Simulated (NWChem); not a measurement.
**the pair C2H3B···BH3S: a chain of runs**

Aim: the energy (singlet C2H6B2S, TPSS-D2/pcseg-1), then the energy (singlet C2H3B, TPSS-D2/pcseg-1), then a single-point energy (singlet BH3S, TPSS-D2/pcseg-1), then the energy (singlet C2H3B, TPSS-D2/pcseg-1), then a single-point energy (singlet BH3S, TPSS-D2/pcseg-1) of C2H6B2S and its partners. 

The results are computed with NWChem 7.3.0.

**1. The system as given**

C2H6B2S has 11 atoms, charge 0, and is taken as a singlet. The two molecules were placed rigidly side by side, at 0.85 times their contact distance; the pair isn't optimised.

Bond lengths: B1–C2 1.501 Å, C2–C3 1.210 Å, B7–S8 1.765 Å, B1–H4 1.193 Å, B1–H5 1.193 Å, C3–H6 1.066 Å, B7–H9 1.192 Å, B7–H10 1.190 Å, S8–H11 1.344 Å. Angles: B1–C2–C3 180.0°, C2–B1–H4 119.9°, C2–B1–H5 119.9°, C2–C3–H6 180.0°, B7–S8–H11 99.2°, S8–B7–H9 115.8°, S8–B7–H10 121.4°, H4–B1–H5 120.3°, H9–B7–H10 122.7°.

**2. A single-point energy at TPSS-D2/pcseg-1 (run 1)**

File mol.nw:

```
START mol
TITLE "C2H6B2S energy"
memory stack 880 mb heap 220 mb global 1100 mb

GEOMETRY units angstroms noautosym nocenter noautoz
  B     -0.837430     0.657980    -0.386600
  C      0.271570    -0.213420     0.125600
  C      1.165670    -0.915920     0.538200
  H     -1.763230     0.167380    -0.958000
  H     -0.790330     1.838880    -0.220900
  H      1.953770    -1.534920     0.901700
  B     -0.972300     1.794630     2.993460
  S     -0.247110     3.323090     2.491470
  H     -0.766410     0.863310     2.279050
  H     -1.624200     1.712950     3.985970
  H     -0.676710     4.106180     3.496110
END

BASIS spherical bse
  * library pcseg-1
END

DFT
  xc xtpss03 ctpss03
  disp vdw 2
  grid fine
  convergence energy 1e-08
  maxiter 100
  mulliken
  print low
END

TASK dft energy
```

Started as:

```sh
$ nwchem mol.nw > mol.out
```

Log:

```text
[...]
 d= 0,ls=0.0,diis     1   -527.5925943246 -6.78D+02  9.90D-03  3.87D-01     2.3
[...]
 d= 0,ls=0.0,diis    12   -527.6542541315 -7.15D-10  1.55D-07  1.58D-10    23.4
         Total DFT energy =     -527.654254131522
      One electron energy =    -1019.721329622383
           Coulomb energy =      388.767602317231
    Exchange-Corr. energy =      -46.850643225121
 Nuclear repulsion energy =      150.157862180287
    Dispersion correction =       -0.007745781537
[...]
      Total Density - Mulliken Population Analysis
     ---------------------------------------------
    Atom       Charge   Shell Charges
 -----------   ------   -------------------------------------------------------
    1 B    5     4.86   2.00  0.69  0.35  1.52  0.27  0.03
    2 C    6     6.02   2.00  0.77  0.57  2.06  0.62  0.02
    3 C    6     6.17   2.00  0.75  0.73  2.03  0.64  0.02
    4 H    1     1.01   0.79  0.22  0.01
    5 H    1     1.00   0.79  0.20  0.01
    6 H    1     0.94   0.76  0.16  0.02
    7 B    5     5.06   2.00  0.69  0.38  1.53  0.44  0.03
    8 S   16    16.13   2.00  1.99  1.21  0.66  5.98  3.28  0.94  0.06
    9 H    1     0.96   0.79  0.16  0.01
   10 H    1     0.96   0.79  0.16  0.01
[...]
```

Run time: 24 s. Hardware: 1 thread of Intel Xeon 6975P-C (Granite Rapids), shared host; peak memory 0.12 GiB.

**3. C2H3B: a single-point energy at TPSS-D2/pcseg-1 (run 2)**

File c2h3b.nw:

```
start c2h3b
title "C2H3B"
memory stack 880 mb heap 220 mb global 1100 mb

geometry noautosym nocenter noautoz
 B    -0.837430    0.657980   -0.386600
 C     0.271570   -0.213420    0.125600
 C     1.165670   -0.915920    0.538200
 H    -1.763230    0.167380   -0.958000
 H    -0.790330    1.838880   -0.220900
 H     1.953770   -1.534920    0.901700
end

basis spherical bse
 * library pcseg-1
end

dft
 xc xtpss03 ctpss03
 disp vdw 2
 grid fine
 convergence energy 1e-08
 iterations 100
 mulliken
 print low
end

task dft energy
```

Started as:

```sh
$ nwchem c2h3b.nw > c2h3b.out
```

Log:

```text
[...]
 d= 0,ls=0.0,diis     1   -102.7505914713 -1.49D+02  1.27D-02  2.22D-01     0.5
[...]
 d= 0,ls=0.0,diis    10   -102.7851279563 -3.03D-09  7.47D-07  1.84D-09     4.4
         Total DFT energy =     -102.785127956347
      One electron energy =     -228.883601860543
           Coulomb energy =       95.323259883523
    Exchange-Corr. energy =      -15.960831222678
 Nuclear repulsion energy =       46.738126529251
    Dispersion correction =       -0.002081285899
[...]
      Total Density - Mulliken Population Analysis
     ---------------------------------------------
    Atom       Charge   Shell Charges
 -----------   ------   -------------------------------------------------------
    1 B    5     4.83   2.00  0.69  0.33  1.53  0.26  0.03
    2 C    6     6.02   2.00  0.77  0.57  2.06  0.61  0.02
    3 C    6     6.17   2.00  0.75  0.73  2.03  0.64  0.02
    4 H    1     1.02   0.79  0.22  0.01
    5 H    1     1.02   0.79  0.22  0.01
    6 H    1     0.94   0.76  0.16  0.02
[...]
```

Run time: 5.1 s. Hardware: 1 thread of Intel Xeon 6975P-C (Granite Rapids), shared host; peak memory 0.11 GiB.

**4. BH3S: the energy at TPSS-D2/pcseg-1 (run 3)**

File test.nw:

```
start test
memory 2200 mb
geometry noautosym nocenter noautoz
  B       -0.972300       1.794630       2.993460
  S       -0.247110       3.323090       2.491470
  H       -0.766410       0.863310       2.279050
  H       -1.624200       1.712950       3.985970
  H       -0.676710       4.106180       3.496110
end
basis spherical bse
  B library pcseg-1
  S library pcseg-1
  H library pcseg-1
end
dft
  xc xtpss03 ctpss03
  disp vdw 2
  grid fine
  convergence energy 1e-08
  maxiter 100
  mulliken
  noprint "final vectors analysis"
end
task dft energy
```

Started as:

```sh
$ nwchem test.nw > test.out
```

Log:

```text
[...]
          Wavefunction type:  closed shell.
          No. of atoms     :     5
          No. of electrons :    24
[...]
          Charge           :     0
          Spin multiplicity:     1
[...]
          AO basis - number of functions:    47
[...]
              XC Information
              --------------
                  TPSS metaGGA Exchange Functional  1.000
             TPSS03 metaGGA Correlation Functional  1.000
[...]
 d= 0,ls=0.0,diis     1   -424.8419760410 -4.68D+02  1.40D-02  1.60D-01     0.6
[...]
 d= 0,ls=0.0,diis     8   -424.8680927499  2.48D-09  8.50D-06  1.13D-07     3.6
         Total DFT energy =     -424.868092749949
      One electron energy =     -670.037652839191
           Coulomb energy =      232.982492207471
    Exchange-Corr. energy =      -30.881714450508
 Nuclear repulsion energy =       43.070538180550
    Dispersion correction =       -0.001755848270
[...]
      Total Density - Mulliken Population Analysis
     ---------------------------------------------
    Atom       Charge   Shell Charges
 -----------   ------   -------------------------------------------------------
    1 B    5     5.05   2.00  0.69  0.38  1.53  0.43  0.03
    2 S   16    16.13   2.00  1.99  1.21  0.66  5.98  3.28  0.95  0.06
    3 H    1     0.97   0.79  0.17  0.01
    4 H    1     0.97   0.79  0.17  0.01
    5 H    1     0.88   0.74  0.12  0.02
[...]
```

It took 4.2 s on 1 thread of Intel Xeon 6975P-C (Granite Rapids), shared host; peak memory 0.11 GiB.

**5. C2H3B among ghost functions: a single-point energy at TPSS-D2/pcseg-1 (with ghost functions) (run 4)**

File m1.nw:

```
start m1
memory 2200 mb

geometry units angstroms noautosym nocenter noautoz
  B    -0.837430    0.657980   -0.386600
  C     0.271570   -0.213420    0.125600
  C     1.165670   -0.915920    0.538200
  H    -1.763230    0.167380   -0.958000
  H    -0.790330    1.838880   -0.220900
  H     1.953770   -1.534920    0.901700
  bqB     -0.972300     1.794630     2.993460
  bqS     -0.247110     3.323090     2.491470
  bqH     -0.766410     0.863310     2.279050
  bqH     -1.624200     1.712950     3.985970
  bqH     -0.676710     4.106180     3.496110
end

basis "ao basis" spherical bse
  B library pcseg-1
  C library pcseg-1
  H library pcseg-1
  bqB library B pcseg-1
  bqS library S pcseg-1
  bqH library H pcseg-1
end

dft
  xc xtpss03 ctpss03
  disp vdw 2
  grid fine
  convergence energy 1e-08
  iterations 100
  mulliken
  print low
end

task dft energy
```

Started as:

```sh
$ nwchem m1.nw > m1.out
```

Log:

```text
[...]
 d= 0,ls=0.0,diis     1   -102.7507039516 -1.49D+02  7.10D-03  2.23D-01     2.1
[...]
 d= 0,ls=0.0,diis    10   -102.7853110211 -3.06D-09  4.19D-07  1.87D-09    18.5
         Total DFT energy =     -102.785311021101
      One electron energy =     -228.884151029612
           Coulomb energy =       95.323608228198
    Exchange-Corr. energy =      -15.960813463038
 Nuclear repulsion energy =       46.738126529251
    Dispersion correction =       -0.002081285899
[...]
      Total Density - Mulliken Population Analysis
     ---------------------------------------------
    Atom       Charge   Shell Charges
 -----------   ------   -------------------------------------------------------
    1 B    5     4.85   2.00  0.69  0.34  1.53  0.26  0.03
    2 C    6     6.02   2.00  0.77  0.57  2.06  0.61  0.02
    3 C    6     6.17   2.00  0.75  0.73  2.03  0.64  0.02
    4 H    1     1.01   0.79  0.21  0.01
    5 H    1     1.01   0.79  0.22  0.01
    6 H    1     0.94   0.76  0.16  0.02
    7 X    0     0.01  -0.00 -0.00  0.00  0.00  0.00 -0.00
    8 X    0     0.00   0.00  0.00  0.00  0.00  0.00 -0.00  0.00 -0.00
    9 X    0    -0.02   0.00 -0.02 -0.00
   10 X    0    -0.00  -0.00 -0.00 -0.00
[...]
```

Wall time 19 s (1 thread of Intel Xeon 6975P-C (Granite Rapids), shared host); peak memory 0.12 GiB.

**6. BH3S among ghost functions: a single-point energy at TPSS-D2/pcseg-1 (with ghost functions) (run 5)**

File work.nw:

```
start work
memory 2200 mb

geometry units atomic noautosym nocenter noautoz
   B  -1.83738071  3.39135920  5.65681957
   S  -0.46697022  6.27972999  4.70819595
   H  -1.44830500  1.63141946  4.30678032
   H  -3.06929317  3.23700637  7.53239164
   H  -1.27879657  7.75955562  6.60669040
   bqB     -1.582513     1.243402    -0.730568
   bqC      0.513193    -0.403305     0.237350
   bqC      2.202797    -1.730838     1.017051
   bqH     -3.332022     0.316302    -1.810358
   bqH     -1.493507     3.474980    -0.417441
   bqH      3.692090    -2.900578     1.703966
end

basis spherical bse
   B library pcseg-1
   S library pcseg-1
   H library pcseg-1
   bqB library B pcseg-1
   bqC library C pcseg-1
   bqH library H pcseg-1
end

dft
   xc xtpss03 ctpss03
   disp vdw 2
   grid fine
   convergence energy 1e-08
   iterations 100
   mulliken
   print low
end

task dft
```

Started as:

```sh
$ nwchem work.nw > work.out
```

Log:

```text
[...]
 d= 0,ls=0.0,diis     1   -424.8420856608 -4.68D+02  6.40D-03  1.61D-01     2.2
[...]
 d= 0,ls=0.0,diis     8   -424.8682043345  2.53D-09  3.91D-06  1.15D-07    15.1
         Total DFT energy =     -424.868204334514
      One electron energy =     -670.037334823403
           Coulomb energy =      232.981858563582
    Exchange-Corr. energy =      -30.881507309163
 Nuclear repulsion energy =       43.070535083251
    Dispersion correction =       -0.001755848780
[...]
      Total Density - Mulliken Population Analysis
     ---------------------------------------------
    Atom       Charge   Shell Charges
 -----------   ------   -------------------------------------------------------
    1 B    5     5.07   2.00  0.69  0.39  1.53  0.44  0.03
    2 S   16    16.14   2.00  1.99  1.21  0.66  5.98  3.28  0.95  0.06
    3 H    1     0.96   0.79  0.16  0.01
    4 H    1     0.96   0.79  0.16  0.01
    5 H    1     0.88   0.74  0.12  0.02
    6 X    0     0.00  -0.00 -0.00  0.00 -0.00  0.00 -0.00
    7 X    0    -0.00   0.00  0.00  0.00 -0.00 -0.00  0.00
    8 X    0    -0.00   0.00  0.00 -0.00  0.00 -0.00 -0.00
    9 X    0     0.00   0.00  0.00  0.00
   10 X    0    -0.01   0.00 -0.01 -0.00
[...]
```

Run time: 16 s. Hardware: 1 thread of Intel Xeon 6975P-C (Granite Rapids), shared host; peak memory 0.12 GiB.

**7. What came out**

| quantity | value |
| --- | --- |
| run 1, TPSS-D2/pcseg-1: total energy | -527.65425 Eh |
| run 1, TPSS-D2/pcseg-1: dispersion energy | -20.34 kJ/mol |
| C2H3B: total energy | -102.78513 Eh |
| C2H3B: dispersion energy | -5.46 kJ/mol |
| BH3S: total energy | -424.86809 Eh |
| BH3S: dipole moment | 1.03 D |
| BH3S: dispersion energy | -4.61 kJ/mol |
| C2H3B among ghost functions: total energy | -102.78531 Eh |
| C2H3B among ghost functions: dispersion energy | -5.46 kJ/mol |
| BH3S among ghost functions: total energy | -424.86820 Eh |
| BH3S among ghost functions: dispersion energy | -4.61 kJ/mol |
| interaction energy of the rigid parts C2H3B and BH3S (parts in their own basis; closest atoms 2.62 Å apart) | -0.028 eV |
| interaction energy of the rigid parts C2H3B and BH3S (parts in the whole basis, counterpoise; closest atoms 2.62 Å apart) | -0.020 eV |

**Reading.** The interaction energy of the rigid parts C2H3B and BH3S (parts in their own basis; closest atoms 2.62 Å apart) is −0.03 eV (−0.6 kcal/mol): the parts attract. Without counterpoise this holds the superposition error of the basis. The interaction energy of the rigid parts C2H3B and BH3S (parts in the whole basis, counterpoise; closest atoms 2.62 Å apart) is −0.02 eV (−1.9 kJ/mol): the parts attract. The basis-set superposition error is 0.8 kJ/mol. Mulliken charges (run 1, TPSS-D2/pcseg-1) run from -0.17 on C3 to +0.14 on B1. Mulliken charges (BH3S) run from -0.13 on S2 to +0.12 on H5.
